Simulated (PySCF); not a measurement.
# TaBr5 (-2): ligand-field states

Aim: compute the ligand-field states of TaBr5 (-2).

Programs: PySCF 2.14.0, with routines of our own; each step states its level. All values are computed. Atoms count from 0.

## Step 1: The starting structure

6 atoms, charge -2, states of the metal's open shell are computed; geometry from: model geometry, bond lengths from ionic radii.

## Step 2: Ligand-field states: state-averaged CASSCF in water

What the job is given:

```
{"job": {"kind": "lf", "basis": {"metal": "x2c-TZVPall", "ligand": "x2c-SVPall"}, "nevpt": true, "solvent": "water"}, "charge": -2, "metal": "Ta", "open_shell": "d2"}
Ta     0.000000     0.000000     0.000000
Br     0.000000     0.000000     2.520000
Br     2.481716     0.000000    -0.437593
Br    -2.481716     0.000000    -0.437593
Br     0.000000     2.481716    -0.437593
Br    -0.000000    -2.481716    -0.437593
```

With the program's defaults for keys left out, this is: state-averaged CASSCF of the metal d shell, SC-NEVPT2 on the averaged canonical orbitals, state-interaction spin-orbit coupling.

Run with:

```sh
$ OMP_NUM_THREADS=1 python lf_run.py task.json out
```

The driver reads the jobs from task.json and runs them one after another.

What it wrote:

```text
basis functions 241, electrons 250, active (2e, 5o)
stage 1: DIIS on the effective Fock matrix, level shift 0.30
cycle   1  E = -28621.0967764777  dE = -2.862e+04  max|g| = 1.363e+00
cycle   2  E = -28621.0129035032  dE =  8.387e-02  max|g| = 7.971e-01
cycle   3  E = -28621.9129959464  dE = -9.001e-01  max|g| = 5.784e-01
cycle   4  E = -28622.2651995784  dE = -3.522e-01  max|g| = 2.527e-01
cycle   5  E = -28622.3272180723  dE = -6.202e-02  max|g| = 3.774e-02
cycle   6  E = -28622.3314950352  dE = -4.277e-03  max|g| = 1.781e-02
cycle   7  E = -28622.3331545820  dE = -1.660e-03  max|g| = 7.750e-03
cycle   8  E = -28622.3336854258  dE = -5.308e-04  max|g| = 4.111e-03
cycle   9  E = -28622.3338352622  dE = -1.498e-04  max|g| = 2.628e-03
cycle  10  E = -28622.3338857258  dE = -5.046e-05  max|g| = 1.599e-03
cycle  11  E = -28622.3339006061  dE = -1.488e-05  max|g| = 9.395e-04
cycle  12  E = -28622.3339050168  dE = -4.411e-06  max|g| = 5.547e-04
cycle  13  E = -28622.3339064927  dE = -1.476e-06  max|g| = 3.153e-04
cycle  14  E = -28622.3339069718  dE = -4.791e-07  max|g| = 1.708e-04
cycle  15  E = -28622.3339071194  dE = -1.476e-07  max|g| = 9.330e-05
cycle  16  E = -28622.3339071587  dE = -3.927e-08  max|g| = 5.331e-05
cycle  17  E = -28622.3339071700  dE = -1.128e-08  max|g| = 2.983e-05
cycle  18  E = -28622.3339071724  dE = -2.470e-09  max|g| = 1.820e-05
cycle  19  E = -28622.3339071731  dE = -6.075e-10  max|g| = 1.078e-05
cycle  20  E = -28622.3339071732  dE = -1.819e-10  max|g| = 6.234e-06
converged average energy = -28622.3339071732

 mult deg   label        CASSCF/cm-1   NEVPT2/cm-1
   3   2   3E                  0.0           0.0
   3   1   3A2               327.1         477.5
   3   1   3B2              4407.2        3848.0
   1   1   1B2              6710.0        5512.7
   1   2   1E               8437.7        6888.3
   1   1   1A1              8532.0        7071.9
   1   1   1B1              8410.9        7262.3
   3   2   3E               8729.5        7484.5
   1   1   1B2             11636.2        9899.8
   1   2   1E              14634.6       12374.4
   1   1   1A1             17176.9       13928.1
   1   1   1A1             28850.4       22556.2
   3   2   3E              25438.2       26193.5
   3   1   3B1             28746.1       29472.6
   3   1   3A2             29983.4       29519.3
   1   2   1E              32099.2       31766.5
   1   1   1A2             33534.2       33048.7
   1   1   1B1             34225.0       33737.0
   1   1   1A1             60697.2       59691.4

spin-orbit levels / cm-1
      0.00  x1  3E 0.85 3B2 0.11 1B1 0.04
    208.41  x1  3A2 0.53 3E 0.39 3E 0.04
    345.32  x2  3E 0.55 3A2 0.33 3B2 0.07
    571.37  x1  3E 0.89 1B2 0.07
   2982.32  x1  3E 0.98
   3375.68  x2  3A2 0.63 3E 0.29 3B2 0.07
   4275.58  x1  3E 0.57 3A2 0.37 1A1 0.04
   6038.70  x2  3B2 0.75 3E 0.15 1E 0.07
   6355.63  x1  1B2 0.62 3E 0.28 3E 0.10
   6453.30  x1  3B2 0.83 3E 0.09 3E 0.07
   8795.39  x1  3E 0.76 1A1 0.12 3A2 0.09
   8829.65  x1  1B1 0.63 3E 0.33
   9142.24  x1  3E 0.98
   9335.86  x2  1E 0.64 3E 0.31 3B2 0.03
   9595.74  x1  1A1 0.83 3E 0.15
   9812.52  x2  3E 0.61 1E 0.25 3B2 0.06
  11620.16  x1  3E 0.60 1B1 0.32 3E 0.04
  11974.59  x1  1B2 0.77 3E 0.15 1B2 0.07
  12263.32  x1  3E 0.54 1B2 0.24 1B2 0.22
  15079.24  x2  1E 0.92 3E 0.04
  16508.10  x1  1A1 0.95
  25249.54  x1  1A1 0.93 3E 0.03
  27397.78  x1  3E 0.89 3B1 0.11
  27622.02  x1  3E 0.94 1B1 0.04
  27885.67  x2  3E 0.83 3B1 0.09 3A2 0.04
  28779.92  x1  3E 0.79 3A2 0.15 1A1 0.03
  28954.99  x1  3E 0.95 1A2 0.04
  31099.24  x2  3A2 0.54 3B1 0.26 1E 0.19
  32472.29  x1  3A2 0.82 3E 0.16
  32474.95  x2  3B1 0.54 3A2 0.32 3E 0.13
```

It took 83 s on 1 thread of Arm Neoverse V1, shared host; peak memory 0.86 GiB.

Warnings kept with the result: strongly covalent, metal-shell active space is small for this complex.

In short:

```csv
quantity,value
spin-orbit constant ζ,1688 cm⁻¹
```

Powder susceptibility:

```csv
T (K),χT (cm³ K/mol),μ(eff)
2,0.001,0.07
5,0.002,0.12
10,0.003,0.16
20,0.007,0.23
30,0.010,0.28
50,0.017,0.36
75,0.025,0.45
100,0.034,0.52
150,0.053,0.65
200,0.073,0.77
250,0.093,0.86
300,0.112,0.95
```

## Step 3: Ligand-field states: state-averaged CASSCF (apical angle at 90°) in water

What the job is given:

```
{"job": {"kind": "lf", "basis": {"metal": "x2c-TZVPall", "ligand": "x2c-SVPall"}, "nevpt": true, "solvent": "water", "reuse": true}, "charge": -2, "metal": "Ta", "open_shell": "d2"}
Ta     0.000000     0.000000     0.000000
Br     0.000000     0.000000     2.520000
Br     2.520000     0.000000     0.000000
Br    -2.520000     0.000000     0.000000
Br     0.000000     2.520000     0.000000
Br    -0.000000    -2.520000     0.000000
```

Level: state-averaged CASSCF of the metal d shell, SC-NEVPT2 on the averaged canonical orbitals, state-interaction spin-orbit coupling.

What it wrote:

```text
basis functions 241, electrons 250, active (2e, 5o)
start from the orbitals of the previous structure
stage 1: DIIS on the effective Fock matrix, level shift 0.30
cycle   1  E = -28616.1886800147  dE = -2.862e+04  max|g| = 1.513e+02
cycle   2  E = -28621.9375066755  dE = -5.749e+00  max|g| = 7.009e-01
cycle   3  E = -28622.2540139657  dE = -3.165e-01  max|g| = 2.347e-01
cycle   4  E = -28622.3007587643  dE = -4.674e-02  max|g| = 7.472e-02
cycle   5  E = -28622.3123163341  dE = -1.156e-02  max|g| = 5.068e-02
cycle   6  E = -28622.3153757801  dE = -3.059e-03  max|g| = 3.081e-02
cycle   7  E = -28622.3164261822  dE = -1.050e-03  max|g| = 1.824e-02
cycle   8  E = -28622.3168308675  dE = -4.047e-04  max|g| = 9.459e-03
cycle   9  E = -28622.3169637912  dE = -1.329e-04  max|g| = 4.730e-03
cycle  10  E = -28622.3170085993  dE = -4.481e-05  max|g| = 2.951e-03
cycle  11  E = -28622.3170219653  dE = -1.337e-05  max|g| = 1.733e-03
cycle  12  E = -28622.3170263817  dE = -4.416e-06  max|g| = 9.726e-04
cycle  13  E = -28622.3170276592  dE = -1.277e-06  max|g| = 5.703e-04
cycle  14  E = -28622.3170280478  dE = -3.886e-07  max|g| = 3.270e-04
cycle  15  E = -28622.3170281787  dE = -1.310e-07  max|g| = 1.894e-04
cycle  16  E = -28622.3170282326  dE = -5.383e-08  max|g| = 1.082e-04
cycle  17  E = -28622.3170282557  dE = -2.314e-08  max|g| = 6.150e-05
cycle  18  E = -28622.3170282649  dE = -9.157e-09  max|g| = 3.517e-05
cycle  19  E = -28622.3170282677  dE = -2.852e-09  max|g| = 2.048e-05
cycle  20  E = -28622.3170282686  dE = -9.022e-10  max|g| = 1.142e-05
cycle  21  E = -28622.3170282690  dE = -3.456e-10  max|g| = 6.843e-06
converged average energy = -28622.3170282690

 mult deg   label        CASSCF/cm-1   NEVPT2/cm-1
   3   1   3A2                 0.0           0.0
   3   2   3E               1518.1        1417.9
   1   1   1B2              5915.7        4742.0
   3   1   3B2              6021.1        4971.5
   3   2   3E               8426.3        6649.8
   1   1   1B1              8006.0        6780.6
   1   2   1E              10089.8        8552.2
   1   1   1A1             10339.7        8828.6
   1   1   1B2             12467.3       10397.4
   1   2   1E              15163.7       11963.2
   1   1   1A1             19084.2       15266.9
   1   1   1A1             31279.4       22459.8
   3   2   3E              27988.2       28839.1
   3   1   3B1             31366.7       31524.6
   1   2   1E              34646.5       34401.3
   3   1   3A2             34703.8       34415.4
   1   1   1B1             35679.9       34871.1
   1   1   1A2             38277.5       37931.8
   1   1   1A1             66183.3       65520.3

spin-orbit levels / cm-1
      0.00  x1  3A2 0.68 3E 0.24 3E 0.05
    495.75  x2  3A2 0.62 3E 0.31 3B2 0.04
   1020.68  x1  3E 0.81 3B2 0.12 1B1 0.06
   1599.00  x1  3E 0.76 1B2 0.16 3E 0.07
   3597.38  x2  3E 0.51 3A2 0.35 3B2 0.12
   3926.76  x1  3E 0.96 3E 0.04
   4888.84  x1  3E 0.72 3A2 0.24 1A1 0.03
   5401.91  x1  1B2 0.52 3E 0.25 3E 0.23
   6999.77  x2  3B2 0.73 3E 0.16 3E 0.05
   7250.79  x1  3B2 0.67 3E 0.23 3E 0.09
   7800.42  x1  3E 0.89 3A2 0.06
   8050.13  x1  1B1 0.55 3E 0.31 3B2 0.14
   8222.91  x1  3E 0.96 3E 0.03
   8589.61  x2  3E 0.90 1E 0.05
  10722.50  x2  1E 0.92 3B2 0.05
  10794.67  x1  3E 0.45 1B1 0.38 3E 0.09
  11009.11  x1  1A1 0.95
  11173.36  x1  3E 0.66 1B2 0.32
  12300.43  x1  1B2 0.98
  14496.02  x2  1E 0.91 3B2 0.03
  17551.25  x1  1A1 0.95 3E 0.03
  24950.10  x1  1A1 0.96 3E 0.03
  29630.25  x1  3E 0.85 3B1 0.14
  29901.31  x1  3E 0.93 1B1 0.06
  30196.10  x2  3E 0.80 3B1 0.14 1E 0.04
  31306.93  x1  3E 0.91 3A2 0.07
  31385.95  x1  3E 0.97
  33663.55  x2  3B1 0.65 3E 0.14 1E 0.13
  34407.30  x1  3B1 0.85 3E 0.14
  35871.14  x2  3A2 0.51 1E 0.30 3B1 0.17
```

Wall time 72 s (1 thread of Arm Neoverse V1, shared host); peak memory 0.82 GiB.

Warnings kept with the result: strongly covalent, metal-shell active space is small for this complex.

From this job:

```csv
quantity,value
spin-orbit constant ζ,1705 cm⁻¹
```

Powder susceptibility:

```csv
T (K),χT (cm³ K/mol),μ(eff)
2,0.001,0.07
20,0.006,0.23
100,0.033,0.51
300,0.113,0.95
```

## Step 4: Ligand-field states: state-averaged CASSCF (apical angle at 95°) in water

What the job is given:

```
{"job": {"kind": "lf", "basis": {"metal": "x2c-TZVPall", "ligand": "x2c-SVPall"}, "nevpt": true, "solvent": "water", "reuse": true}, "charge": -2, "metal": "Ta", "open_shell": "d2"}
Ta     0.000000     0.000000     0.000000
Br     0.000000     0.000000     2.520000
Br     2.510411     0.000000    -0.219632
Br    -2.510411     0.000000    -0.219632
Br     0.000000     2.510411    -0.219632
Br    -0.000000    -2.510411    -0.219632
```

With the program's defaults for keys left out, this is: state-averaged CASSCF of the metal d shell, SC-NEVPT2 on the averaged canonical orbitals, state-interaction spin-orbit coupling.

What it wrote:

```text
basis functions 241, electrons 250, active (2e, 5o)
start from the orbitals of the previous structure
stage 1: DIIS on the effective Fock matrix, level shift 0.30
cycle   1  E = -28620.0928378494  dE = -2.862e+04  max|g| = 8.122e+01
cycle   2  E = -28622.2029781430  dE = -2.110e+00  max|g| = 4.146e-01
cycle   3  E = -28622.3101532693  dE = -1.072e-01  max|g| = 1.344e-01
cycle   4  E = -28622.3249846300  dE = -1.483e-02  max|g| = 3.449e-02
cycle   5  E = -28622.3278968103  dE = -2.912e-03  max|g| = 2.129e-02
cycle   6  E = -28622.3286412834  dE = -7.445e-04  max|g| = 1.271e-02
cycle   7  E = -28622.3288778509  dE = -2.366e-04  max|g| = 7.154e-03
cycle   8  E = -28622.3289586783  dE = -8.083e-05  max|g| = 4.082e-03
cycle   9  E = -28622.3289833698  dE = -2.469e-05  max|g| = 2.329e-03
cycle  10  E = -28622.3289909571  dE = -7.587e-06  max|g| = 1.288e-03
cycle  11  E = -28622.3289931920  dE = -2.235e-06  max|g| = 7.076e-04
cycle  12  E = -28622.3289938793  dE = -6.873e-07  max|g| = 3.829e-04
cycle  13  E = -28622.3289940769  dE = -1.976e-07  max|g| = 2.195e-04
cycle  14  E = -28622.3289941363  dE = -5.937e-08  max|g| = 1.251e-04
cycle  15  E = -28622.3289941547  dE = -1.843e-08  max|g| = 7.186e-05
cycle  16  E = -28622.3289941608  dE = -6.101e-09  max|g| = 4.138e-05
cycle  17  E = -28622.3289941628  dE = -2.037e-09  max|g| = 2.332e-05
cycle  18  E = -28622.3289941634  dE = -6.075e-10  max|g| = 1.303e-05
cycle  19  E = -28622.3289941636  dE = -1.528e-10  max|g| = 7.551e-06
converged average energy = -28622.3289941636

 mult deg   label        CASSCF/cm-1   NEVPT2/cm-1
   3   1   3A2                 0.0           0.0
   3   2   3E                768.6         640.2
   3   1   3B2              5300.6        4352.9
   1   1   1B2              6195.3        4932.2
   1   1   1B1              8045.9        6790.4
   3   2   3E               8487.8        6838.6
   1   2   1E               9307.4        7681.9
   1   1   1A1              9590.1        8074.0
   1   1   1B2             12024.2       10011.9
   1   2   1E              14753.9       11910.1
   1   1   1A1             18042.1       14337.7
   1   1   1A1             30074.0       22338.6
   3   2   3E              26910.1       27632.2
   3   1   3B1             30327.9       30633.5
   3   1   3A2             32718.9       32250.0
   1   2   1E              33552.6       33195.2
   1   1   1B1             35154.2       34390.9
   1   1   1A2             36285.2       35772.0
   1   1   1A1             63996.7       63078.7

spin-orbit levels / cm-1
      0.00  x1  3A2 0.63 3E 0.29 3E 0.05
    369.87  x2  3A2 0.51 3E 0.40 3B2 0.05
    483.89  x1  3E 0.83 3B2 0.11 1B1 0.05
   1071.93  x1  3E 0.84 1B2 0.11 3E 0.05
   3309.88  x2  3A2 0.46 3E 0.43 3B2 0.10
   3418.81  x1  3E 0.97
   4456.74  x1  3E 0.67 3A2 0.28 1A1 0.04
   5694.79  x1  1B2 0.57 3E 0.27 3E 0.15
   6493.78  x2  3B2 0.74 3E 0.16 1E 0.05
   6833.25  x1  3B2 0.78 3E 0.12 3E 0.09
   8127.36  x1  3E 0.88 3A2 0.07
   8244.89  x1  1B1 0.59 3E 0.35 3B2 0.05
   8483.34  x1  3E 0.98
   8912.53  x2  3E 0.90 1E 0.04
  10110.17  x2  1E 0.88 3B2 0.07
  10418.11  x1  1A1 0.94
  11005.77  x1  3E 0.53 1B1 0.35 3E 0.07
  11463.78  x1  3E 0.63 1B2 0.30 1B2 0.07
  12104.25  x1  1B2 0.92 3E 0.05
  14563.21  x2  1E 0.91 3E 0.03
  16813.16  x1  1A1 0.95 3E 0.03
  24972.83  x1  1A1 0.95 3E 0.03
  28669.10  x1  3E 0.87 3B1 0.12
  28913.25  x1  3E 0.94 1B1 0.05
  29206.84  x2  3E 0.82 3B1 0.11 1E 0.03
  30212.45  x1  3E 0.87 3A2 0.09
  30324.45  x1  3E 0.97 1A2 0.03
  32723.45  x2  3B1 0.56 3A2 0.18 1E 0.17
  33617.40  x1  3B1 0.87 3E 0.12
  34340.16  x2  3A2 0.58 3B1 0.26 1E 0.11
```

It took 67 s on 1 thread of Arm Neoverse V1, shared host; peak memory 0.83 GiB.

Warnings kept with the result: strongly covalent, metal-shell active space is small for this complex; spin Hamiltonian not valid, low-lying orbital states.

From this job:

```csv
quantity,value
spin-orbit constant ζ,1696 cm⁻¹
```

Powder susceptibility:

```csv
T (K),χT (cm³ K/mol),μ(eff)
2,0.001,0.07
20,0.006,0.22
100,0.031,0.50
300,0.106,0.92
```

(Continued in part 2 of 2.)
